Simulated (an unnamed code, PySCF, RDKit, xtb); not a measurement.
# C2FLiS: a search for the lowest isomer, part 2 of 2

Task: start from the formula C2FLiS, draw up candidate structures, narrow them down in stages, and characterise the one that lies lowest at 298.15 K.

xtb, the unnamed code and PySCF; isolated molecules.

### Step 11. The ranking

Energies in kcal/mol from c756a; G adds the thermal terms to the CCSD(T)/def2-TZVPP energy.

| label | SMILES | spin | r2SCAN-D4/def2-SVP, relaxed | HF/def2-TZVPP | MP2/def2-TZVPP | CCSD(T)/def2-TZVPP | G | share at equilibrium | T1 |
| --- | --- | --- | --- | --- | --- | --- | --- | --- | --- |
| c756a | [F][C]1[Li]2[S][C]21 ‡ | singlet | 0.0 | 0.0 | 0.0 | 0.0 | 0.0 | 100.0 % | 0.016 |
| c542a | [S][C][C]1[Li][F]1 ‡ | singlet | 10.7 | 13.0 | 16.0 | 12.5 | 12.2 | < 0.1 % | 0.021 |
| c649 | [S][C]1[Li]2[F][C]21 ‡ | singlet | 14.6 | 22.9 | 18.3 | 15.6 | 14.4 | < 0.1 % | 0.025 |

‡ marks the bonded skeleton alone, with all bonds drawn single: no Lewis structure was assigned that passes a check against the bond lengths.

Lowest found: c756a, `[F][C]1[Li]2[S][C]21` ‡, a singlet of point group Cs. Bond lengths: C1–C2 1.261 Å, C2–F3 1.310 Å, C1–Li4 2.032 Å, C1–S5 1.659 Å, Li4–S5 2.332 Å. Angles: C1–C2–F3 149.6°, C2–C1–Li4 79.8°, C2–C1–S5 157.5°, Li4–C1–S5 77.7°, C1–Li4–S5 44.0°, C1–S5–Li4 58.3°.

```xyz
5

C     0.4357    0.1260    0.2145
C    -0.4107    0.5809    1.0313
F    -0.6777    1.1972    2.1561
Li   -1.2878   -0.3736   -0.7382
S     0.9931   -0.6267   -1.1542
```

‡ marks the bonded skeleton alone, with all bonds drawn single: no Lewis structure was assigned that passes a check against the bond lengths.

### Step 12. Density, orbitals and dipole (PBE0/def2-TZVPD)

Contents of input.yaml:

```yaml
basis:
  gaussian:
    orbitals: def2-TZVPD
crystal:
  periodic: [false, false, false]
  atoms:
    - {symbol: C, position_ang: [0.435701, 0.126013, 0.214547]}
    - {symbol: C, position_ang: [-0.410709, 0.580912, 1.031313]}
    - {symbol: F, position_ang: [-0.677713, 1.197217, 2.156103]}
    - {symbol: Li, position_ang: [-1.287779, -0.373560, -0.738178]}
    - {symbol: S, position_ang: [0.993139, -0.626692, -1.154240]}
hamiltonian:
  xc: {name: PBE0}
output: {forces: true, orbitals: {seedname: orbitals}}
```

On the command line:

```bash
$ dft run input.yaml --threads 1 --pin off --max-ram 2610MiB --events-out events.jsonl --progress --plain --runs-dir runs
```

Log (excerpt; [...] marks lines left out):

```text
Warning: RAYON_NUM_THREADS=1 ignored (pool sized by the plan → 1); use --threads N
Functional definition: PBE0
  name "PBE0"
[...]
1025 factors; their error is unknown
[...]
mean field -15822.26203284 eV, -581.4574049923 hartree, gradient 4.6e-5 eV, S^2 0.000000; 0 other end points of the search recorded, 0 dependent functions left out
[...]
reference -15822.26208037 eV, -581.4574067390 hartree; 20, 20 occupied and 157, 157 virtual orbitals, 1025 factors
Total energy: -15822.26208037 eV, -581.4574067390 hartree
Atom 0 at     0.435701     0.126013     0.214547 Å, force    -0.923512     0.369316     0.658803 eV/Å
Atom 1 at    -0.410709     0.580912     1.031313 Å, force     0.913494    -0.356333    -0.634850 eV/Å
Atom 2 at    -0.677713     1.197217     2.156103 Å, force     0.061563    -0.162526    -0.296893 eV/Å
Atom 3 at    -1.287779    -0.373560    -0.738178 Å, force     0.118116     0.006897     0.015221 eV/Å
Atom 4 at     0.993139    -0.626692    -1.154240 Å, force    -0.169661     0.142646     0.257719 eV/Å
Dipole moment:    -1.044080    -0.135246    -0.270185 e Å
```

Run time: 7.5 s. Hardware: 1 thread of Arm Neoverse V1, shared host.

### Step 13. Frequencies after a tight-binding relaxation (GFN2-xTB)

Contents of start.xyz:

```xyz
5
c756a
C      0.435701     0.126013     0.214547
C     -0.410709     0.580912     1.031313
F     -0.677713     1.197217     2.156103
Li    -1.287779    -0.373560    -0.738178
S      0.993139    -0.626692    -1.154240
```

On the command line:

```bash
$ xtb start.xyz --gfn 2 --ohess tight
```

Log (excerpt; [...] marks lines left out):

```text
* xtb version 6.7.1
[...]
          :  # basis functions                  26          :
[...]
          :  # electrons                        22          :
[...]
          :  Hamiltonian                  GFN2-xTB          :
[...]
          :  net charge                          0          :
          :  unpaired electrons                  0          :
[...]
   *** convergence criteria satisfied after 12 iterations ***
[...]
   *** GEOMETRY OPTIMIZATION CONVERGED AFTER 21 ITERATIONS ***
[...]
   *** convergence criteria satisfied after 3 iterations ***
[...]
         ::                     SUMMARY                     ::
         :::::::::::::::::::::::::::::::::::::::::::::::::::::
         :: total energy             -12.465289899127 Eh    ::
         :: gradient norm              0.000350683632 Eh/a0 ::
         :: HOMO-LUMO gap              2.208147487858 eV    ::
         ::.................................................::
         :: SCC energy               -12.611004911087 Eh    ::
         :: -> isotropic ES            0.047668888770 Eh    ::
         :: -> anisotropic ES          0.005107946860 Eh    ::
         :: -> anisotropic XC         -0.001071498505 Eh    ::
         :: -> dispersion             -0.002647969666 Eh    ::
         :: repulsion energy           0.145715011960 Eh    ::
         :: add. restraining           0.000000000000 Eh    ::
         :: total charge              -0.000000000000 e     ::
         :::::::::::::::::::::::::::::::::::::::::::::::::::::
[...]
        11        2.0000           -0.3445197              -9.3749 (HOMO)
        12                         -0.2633718              -7.1667 (LUMO)
[...]
     #   Z          covCN         q      C6AA      α(0)
     1   6          2.535    -0.050    29.319     8.849
     2   6          1.779     0.080    29.226     8.739
     3   9          0.785    -0.175    10.979     3.914
     4   3          1.341     0.577    32.740    17.310
     5  16          1.751    -0.432   160.214    21.305
[...]
          | TOTAL ENERGY              -12.465289899126 Eh   |
          | TOTAL ENTHALPY            -12.445731219725 Eh   |
          | TOTAL FREE ENERGY         -12.482885105381 Eh   |
          | GRADIENT NORM               0.000350610042 Eh/α |
[...]
```

### Step 14. Electronic excitations (TD-CAM-B3LYP/def2-SVPD)

An in-house driver calls PySCF's response routines at TD-CAM-B3LYP/def2-SVPD; it has no typed input.

Log:

```text
coarse grid: 5960 points
cycle   1  E = -581.2910060234  dE =  6.686e-01  |g| = 4.076e-01  |ddm| = 3.784e+00
cycle   2  E = -581.2637518481  dE =  2.725e-02  |g| = 5.386e-01  |ddm| = 1.167e+00
cycle   3  E = -581.3357091589  dE = -7.196e-02  |g| = 8.693e-02  |ddm| = 7.902e-01
cycle   4  E = -581.3373095463  dE = -1.600e-03  |g| = 4.569e-02  |ddm| = 1.585e-01
cycle   5  E = -581.3377352679  dE = -4.257e-04  |g| = 1.056e-02  |ddm| = 8.017e-02
cycle   6  E = -581.3377688419  dE = -3.357e-05  |g| = 2.094e-03  |ddm| = 3.067e-02
cycle   7  E = -581.3377714281  dE = -2.586e-06  |g| = 7.070e-04  |ddm| = 9.613e-03
final grid: 56616 points
cycle   8  E = -581.3954981295  dE = -3.093e-05  |g| = 4.310e-03  |ddm| = 8.345e-02
cycle   9  E = -581.3954951754  dE =  2.954e-06  |g| = 5.873e-03  |ddm| = 1.885e-02
cycle  10  E = -581.3955028910  dE = -7.716e-06  |g| = 6.732e-04  |ddm| = 1.198e-02
cycle  11  E = -581.3955029947  dE = -1.037e-07  |g| = 4.278e-04  |ddm| = 1.695e-03
cycle  12  E = -581.3955030661  dE = -7.135e-08  |g| = 1.091e-04  |ddm| = 8.006e-04
cycle  13  E = -581.3955030744  dE = -8.310e-09  |g| = 5.067e-05  |ddm| = 3.759e-04
cycle  14  E = -581.3955030760  dE = -1.613e-09  |g| = 1.834e-05  |ddm| = 1.394e-04
cycle  15  E = -581.3955030763  dE = -3.224e-10  |g| = 4.623e-06  |ddm| = 1.296e-04
converged SCF energy = -581.3955030763

Static polarisability (au): isotropic 56.280, principal 39.725 44.362 84.752

Singlet excitations
state   eV       nm        f      main configurations
  1   2.5494    486.3   0.00074   H->L 0.81, H->L+1 0.14
  2   3.8074    325.6   0.06310   H-1->L 0.92
  3   4.3110    287.6   0.00724   H->L+1 0.70, H->L 0.16
  4   4.9190    252.1   0.01992   H->L+2 0.82
  5   5.3383    232.3   0.02350   H-1->L+1 0.65, H->L+2 0.10, H->L+7 0.10
  6   5.4178    228.8   0.03192   H->L+3 0.89
  7   5.6889    217.9   0.00021   H-1->L+2 0.62, H->L+4 0.23
  8   5.6927    217.8   0.00159   H->L+4 0.53, H-1->L+2 0.24

Triplet excitations (Tamm-Dancoff, eV): 2.2832 2.8508 4.1516
```

The roots found:

| excited state | energy (eV) | strength |
| --- | --- | --- |
| 1 | 2.549 | 0.0007 |
| 2 | 3.807 | 0.0631 |
| 3 | 4.311 | 0.0072 |
| 4 | 4.919 | 0.0199 |
| 5 | 5.338 | 0.0235 |
| 6 | 5.418 | 0.0319 |
| 7 | 5.689 | 0.0002 |
| 8 | 5.693 | 0.0016 |

### Step 15. NMR shieldings (GIAO PBE0/pcSseg-1)

An in-house driver calls PySCF's response routines at GIAO PBE0/pcSseg-1; it has no typed input.

Log:

```text
coarse grid: 5960 points
cycle   1  E = -581.2613672262  dE =  6.742e-01  |g| = 4.049e-01  |ddm| = 2.437e+00
cycle   2  E = -581.1759740887  dE =  8.539e-02  |g| = 6.868e-01  |ddm| = 1.098e+00
cycle   3  E = -581.2951815046  dE = -1.192e-01  |g| = 1.710e-01  |ddm| = 8.450e-01
cycle   4  E = -581.3020829687  dE = -6.901e-03  |g| = 4.971e-02  |ddm| = 1.893e-01
cycle   5  E = -581.3024704404  dE = -3.875e-04  |g| = 1.509e-02  |ddm| = 4.460e-02
cycle   6  E = -581.3025139441  dE = -4.350e-05  |g| = 4.396e-03  |ddm| = 1.835e-02
cycle   7  E = -581.3025184480  dE = -4.504e-06  |g| = 1.812e-03  |ddm| = 8.638e-03
final grid: 56616 points
cycle   8  E = -581.3296468227  dE = -2.823e-05  |g| = 1.108e-02  |ddm| = 2.835e-02
cycle   9  E = -581.3295849044  dE =  6.192e-05  |g| = 1.842e-02  |ddm| = 4.117e-02
cycle  10  E = -581.3296793673  dE = -9.446e-05  |g| = 1.204e-03  |ddm| = 2.804e-02
cycle  11  E = -581.3296796015  dE = -2.342e-07  |g| = 7.407e-04  |ddm| = 1.850e-03
cycle  12  E = -581.3296797362  dE = -1.347e-07  |g| = 1.786e-04  |ddm| = 7.426e-04
cycle  13  E = -581.3296797425  dE = -6.337e-09  |g| = 7.024e-05  |ddm| = 2.124e-04
cycle  14  E = -581.3296797437  dE = -1.135e-09  |g| = 1.137e-05  |ddm| = 7.963e-05
cycle  15  E = -581.3296797437  dE = -4.252e-11  |g| = 2.036e-06  |ddm| = 1.847e-05
converged SCF energy = -581.3296797437

GIAO shielding tensors (ppm)
atom      isotropic    diamagn.    paramagn.     s11        s22        s33       span
  0 C       83.598     263.538    -179.940    -19.920     47.041    223.673    243.593
  1 C      107.401     258.317    -150.916      1.907     12.226    308.070    306.162
  2 F      402.222     470.142     -67.920    323.926    346.836    535.905    211.979
  3 Li      88.727     100.062     -11.334     82.432     90.208     93.541     11.110
  4 S      685.652    1055.974    -370.322    578.081    668.213    810.662    232.581
```

Isotropic shieldings (absolute, not shifts):

| atoms | shielding (ppm) |
| --- | --- |
| C1 | 83.6 |
| C2 | 107.4 |
| F3 | 402.2 |
| Li4 | 88.7 |
| S5 | 685.7 |

### Step 16. The cation at the same geometry (PBE0/def2-TZVPD)

input.yaml: that of step 12 with these lines changed.

```diff
@@ -1,4 +1 @@
-basis:
-  gaussian:
-    orbitals: def2-TZVPD
 crystal:
@@ -11,4 +8,10 @@
     - {symbol: S, position_ang: [0.993139, -0.626692, -1.154240]}
+basis:
+  gaussian:
+    orbitals: def2-TZVPD
+total_charge: 1
+magnetization:
+  spin_polarized: true
+  initial_magnetization: 1
 hamiltonian:
-  xc: {name: PBE0}
-output: {forces: true, orbitals: {seedname: orbitals}}
+  xc: pbe0
```

On the command line:

```bash
$ dft run input.yaml --threads 1 --pin off --max-ram 2610MiB --events-out events.jsonl --progress --plain --runs-dir runs
```

Log:

```text
Warning: RAYON_NUM_THREADS=1 ignored (pool sized by the plan → 1); use --threads N
[... 2 set-up lines as earlier in the session ...]
  parameter a = 0.25
  parameter kappa = 0.804
  parameter beta = 0.06672455060314922
  exchange = (1 - a)*pbe_x(kappa = kappa, mu = beta*pi^2/3) + a*exact_x
  correlation = pbe_c(beta = beta)
1025 factors; their error is unknown
mean field evaluation 1: about -15797.1048 eV, gradient 6.1e1 eV
mean field evaluation 2: about -15734.9440 eV, gradient 1.2e2 eV
mean field evaluation 4: about -15811.7795 eV, gradient 2.3e1 eV
mean field evaluation 8: about -15814.2704 eV, gradient 2.8e-1 eV
mean field evaluation 16: about -15814.3156 eV, gradient 2.7e-3 eV
mean field -15814.31557075 eV, -581.1653778970 hartree, gradient 5.1e-5 eV, S^2 0.767120; 2 other end points of the search recorded, 0 dependent functions left out
reference -15814.31560750 eV, -581.1653792474 hartree; 20, 19 occupied and 157, 158 virtual orbitals, 1025 factors
Total energy: -15814.31560750 eV, -581.1653792474 hartree
```

It took 14 s on 1 thread of Arm Neoverse V1, shared host.

Difference from the parent: 7.95 eV.

### Step 17. The anion at the same geometry (PBE0/def2-TZVPD)

input.yaml: that of step 16 with these lines changed.

```diff
@@ -11,3 +11,5 @@
     orbitals: def2-TZVPD
-total_charge: 1
+hamiltonian:
+  xc: pbe0
+total_charge: -1
 magnetization:
@@ -15,3 +17,3 @@
   initial_magnetization: 1
-hamiltonian:
-  xc: pbe0
+scf:
+  lower_state_search: off
```

On the command line:

```bash
$ dft run input.yaml --threads 1 --pin off --max-ram 2610MiB --events-out events.jsonl --progress --plain --runs-dir runs
```

Log (excerpt; [...] marks lines left out):

```text
Warning: RAYON_NUM_THREADS=1 ignored (pool sized by the plan → 1); use --threads N
[... 2 set-up lines as earlier in the session ...]
[...]
1025 factors; their error is unknown
[...]
mean field -15822.93547520 eV, -581.4821535427 hartree, gradient 5.4e-6 eV, S^2 0.751515; 0 other end points of the search recorded, 0 dependent functions left out
reference -15822.93552023 eV, -581.4821551975 hartree; 21, 20 occupied and 156, 157 virtual orbitals, 1025 factors
Total energy: -15822.93552023 eV, -581.4821551975 hartree
Checks for a lower state left out: stability, starts, cluster_reference, orbital_swaps, neighbouring_geometries, increment
```

Wall time 7.8 s (1 thread of Arm Neoverse V1, shared host).

Parent less the species with the added electron: 0.67 eV.

### Step 18. The triplet at the same geometry (PBE0/def2-TZVPD)

input.yaml: that of step 17 with these lines changed.

```diff
@@ -11,9 +11,6 @@
     orbitals: def2-TZVPD
-hamiltonian:
-  xc: pbe0
-total_charge: -1
 magnetization:
   spin_polarized: true
-  initial_magnetization: 1
-scf:
-  lower_state_search: off
+  initial_magnetization: 2
+hamiltonian:
+  xc: {name: PBE0}
```

On the command line:

```bash
$ dft run input.yaml --threads 1 --pin off --max-ram 2610MiB --events-out events.jsonl --progress --plain --runs-dir runs
```

Log (excerpt; [...] marks lines left out):

```text
Warning: RAYON_NUM_THREADS=1 ignored (pool sized by the plan → 1); use --threads N
[... 7 set-up lines as earlier in the session ...]
1025 factors; their error is unknown
mean field evaluation 1: about -15811.6967 eV, gradient 4.0e1 eV
mean field evaluation 2: about -15785.7355 eV, gradient 7.2e1 eV
mean field evaluation 4: about -15819.5971 eV, gradient 8.0e0 eV
mean field evaluation 8: about -15819.9267 eV, gradient 1.3e-1 eV
mean field evaluation 16: about -15819.9713 eV, gradient 3.1e-3 eV
mean field -15819.97130993 eV, -581.3732224781 hartree, gradient 2.5e-5 eV, S^2 2.016159; 2 other end points of the search recorded, 0 dependent functions left out
reference -15819.97135827 eV, -581.3732242547 hartree; 21, 19 occupied and 156, 158 virtual orbitals, 1025 factors
Total energy: -15819.97135827 eV, -581.3732242547 hartree
```

Wall time 27 s (1 thread of Arm Neoverse V1, shared host); peak memory 0.59 GiB.

It lies 2.29 eV above the singlet.

### Step 19. Stability of the closed-shell solution (PBE0/def2-SVP)

Contents of job.py:

```python
from pyscf import gto, dft

molecule = gto.Mole()
molecule.atom = '''
C        0.435701       0.126013       0.214547
C       -0.410709       0.580912       1.031313
F       -0.677713       1.197217       2.156103
Li      -1.287779      -0.373560      -0.738178
S        0.993139      -0.626692      -1.154240
'''
molecule.spin = 0
molecule.max_memory = 1860
molecule.basis = 'def2-svp'
molecule.verbose = 3
molecule.build()

mf = dft.RKS(molecule, xc='pbe0')
mf = mf.density_fit(auxbasis='def2-universal-jkfit')
mf.grids.level = 3
mf.max_cycle = 100
mf.kernel()
if not mf.converged:
    mf = mf.newton().run(mf.mo_coeff, mf.mo_occ)

etot = mf.e_tot
print('E(%s) = %.9f' % ('PBE0', etot))
mo_i, mo_e, stable_i, stable_e = mf.stability(internal=True, external=True, return_status=True)
print('stable: internal', stable_i, 'external', stable_e)
```

On the command line:

```bash
$ OMP_NUM_THREADS=1 python job.py
```

Log:

```text
converged SCF energy = -581.104854783316
E(PBE0) = -581.104854783
<class 'pyscf.df.df_jk.DFRKS'> wavefunction is stable in the internal stability analysis
<class 'pyscf.df.df_jk.DFRKS'> wavefunction is stable in the real -> complex stability analysis
<class 'pyscf.df.df_jk.DFRKS'> wavefunction is stable in the RHF/RKS -> UHF/UKS stability analysis
stable: internal True external True
```

### Step 20. Results

What follows sums up all 2 parts.

| quantity | value |
| --- | --- |
| lowest structure found | [F][C]1[Li]2[S][C]21 ‡, singlet, Cs |
| next finalist | [S][C][C]1[Li][F]1 ‡, singlet, 12.2 kcal/mol higher in G |
| share at equilibrium, among the finalists | 100.0 % |
| funnel | 37 starts, 14 minima at GFN2-xTB, 16 screening runs, 4 relaxed, 3 ranked |
| harmonic wavenumbers, lowest and highest (r2SCAN-D4/def2-SVP) | 105 and 2075 cm⁻¹ |
| rotational constants, same geometry | 0.7288, 0.07604, 0.06886 cm⁻¹ |
| dipole moment (PBE0/def2-TZVPD) | 5.22 D |
| HOMO energy (PBE0/def2-TZVPD) | -5.77 eV |
| LUMO energy (PBE0/def2-TZVPD) | -1.80 eV |
| HOMO–LUMO gap (PBE0/def2-TZVPD) | 3.96 eV |
| lowest excitation (TD-CAM-B3LYP/def2-SVPD) | 2.55 eV (f = 0.001) |
| lowest triplet excitation, same level, Tamm-Dancoff | 2.28 eV |
| vertical ionisation energy | 7.95 eV |
| vertical electron affinity | 0.67 eV |
| vertical triplet less singlet | +2.29 eV |

The search ends on `[F][C]1[Li]2[S][C]21` ‡. The next finalist is drawn with the same bonds, or is the same ion pair with the metal elsewhere. r2SCAN-D4/def2-SVP, relaxed, HF/def2-TZVPP and MP2/def2-TZVPP already put its bonding pattern lowest among the structures in one piece. A large T1 diagnostic among the finalists warns that one reference determinant may not suffice. It concerns: the finalist [S][C][C]1[Li][F]1 ‡ (singlet); the finalist [S][C]1[Li]2[F][C]21 ‡ (singlet). Lowest found is not proven lowest: the search is finite, and each finalist counts with one conformer. Bonds to the alkali or alkaline-earth atom are largely ionic, and its place along soft bends is ill-defined. The lowest isomer need not be the one that is made and kept in a bottle, which depends on barriers.

‡ marks the bonded skeleton alone, with all bonds drawn single: no Lewis structure was assigned that passes a check against the bond lengths.
